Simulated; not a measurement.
# GeNH₂ (quartet): inputs that go wrong at distance Ge1–N2 = 4.302 Å

2 inputs are run for GeNH₂ (quartet) as typed; the log has to tell whether the result can be used and what must change.

Program: an electronic-structure code, Gaussian basis. Level of theory: the settings change from run to run. These are calculated values, not measurements.

## Step 1: The geometry

The geometry derives from a PBE0/def2-TZVP stationary point (not a proven minimum). One bond is set to the value named and the two fragments are kept rigid. No spin-orbit coupling is included. 

4 atoms, charge 0, spin multiplicity 4.

Atoms are counted from 1 here; the program's logs count them from 0.

Bond lengths: Ge1–H3 1.555 Å, Ge1–H4 1.555 Å. Angles: H3–Ge1–H4 108.1°.

## Step 2: Attempt 1

File in.yaml:

```yaml
crystal:
  periodic: [false, false, false]
  atoms:
    - {symbol: Ge, position_ang: [-0.055063, 0.000000, 0.667693]}
    - {symbol: N, position_ang: [0.181661, 0.000002, -3.627789]}
    - {symbol: H, position_ang: [0.721929, -1.258240, 1.146969]}
    - {symbol: H, position_ang: [0.721928, 1.258240, 1.146970]}
basis:
  gaussian: {orbitals: cc-pVDZ}
magnetization: {spin_polarized: false, initial_magnetization: 3}
hamiltonian: {xc: pbe0}
correlation: {method: sc_nevpt2, electrons: outside_noble_gas, active_space: {window: {electrons: 5, orbitals: 5}}}
scf: {omitted_lower_state_checks: [cluster_reference]}
```

Run with:

```sh
$ dft run in.yaml --threads 1 --pin off --events-out ev --progress --plain --max-ram 2393MiB
```

Standard output:

```text
Error: invalid value for `correlation.active_space`: it starts from restricted Hartree–Fock orbitals; set hamiltonian.xc: hf without magnetization.spin_polarized
```

Run time: 0.03 s. Hardware: 1 thread of Arm Neoverse V1, shared host.

Diagnosis: The run was refused. An active space is asked on a functional's orbitals. Cure: start from Hartree-Fock.

## Step 3: Attempt 2

File in.yaml:

```yaml
crystal:
  periodic: [false, false, false]
  atoms:
    - {symbol: Ge, position_ang: [-0.055063, 0.000000, 0.667693]}
    - {symbol: N, position_ang: [0.181661, 0.000002, -3.627789]}
    - {symbol: H, position_ang: [0.721929, -1.258240, 1.146969]}
    - {symbol: H, position_ang: [0.721928, 1.258240, 1.146970]}
basis:
  gaussian: {orbitals: cc-pVDZ, point_charges: [{charge: 0.50, position_ang: [4.713, -0.827, 0.380]}]}
magnetization: {spin_polarized: false, initial_magnetization: 3}
hamiltonian: {xc: {name: PBE0}}
correlation: {method: ccsdtqp, electrons: outside_noble_gas}
scf: {lower_state_search: full}
```

The command is unchanged.

Standard output:

```text
Error: YAML parse error: error: line 12 column 23: unknown variant `ccsdtqp`, expected one of mp2, rpa, ccsd, ccsd_t, bccd, bccd_t, ccsdt, ccsdt_q, ccsdt_q_b, ccsdtq, fci, sc_nevpt2, fic_nevpt4_sd, fic_mrcisd_q, fic_mrcisd_q_relaxed
  --> <input>:12:23
   |
10 | magnetization: {spin_polarized: false, initial_magnetization: 3}
11 | hamiltonian: {xc: {name: PBE0}}
12 | correlation: {method: ccsdtqp, electrons: outside_noble_gas}
   |                       ^ unknown variant `ccsdtqp`, expected one of mp2, rpa, ccsd, ccsd_t, bccd, bccd_t, ccsdt, ccsdt_q, ccsdt_q_b, ccsdtq, fci, sc_nevpt2, fic_nevpt4_sd, fic_mrcisd_q, fic_mrcisd_q_relaxed
13 | scf: {lower_state_search: full}
   |
```

Wall time 0.03 s (1 thread of Arm Neoverse V1, shared host).

Diagnosis: The run was refused. The method's name isn't one that the program knows. Cure: name one from the list in the message.

## Step 4: How the runs ended

```csv
attempt,level,ended,cause,time
1,"NEVPT2(5,5)/cc-pVDZ",refused,an active space is asked on a functional's orbitals,0.03 s
2,'ccsdtqp'/cc-pVDZ,refused,the method's name isn't one that the program knows,0.03 s
```

2 refused.
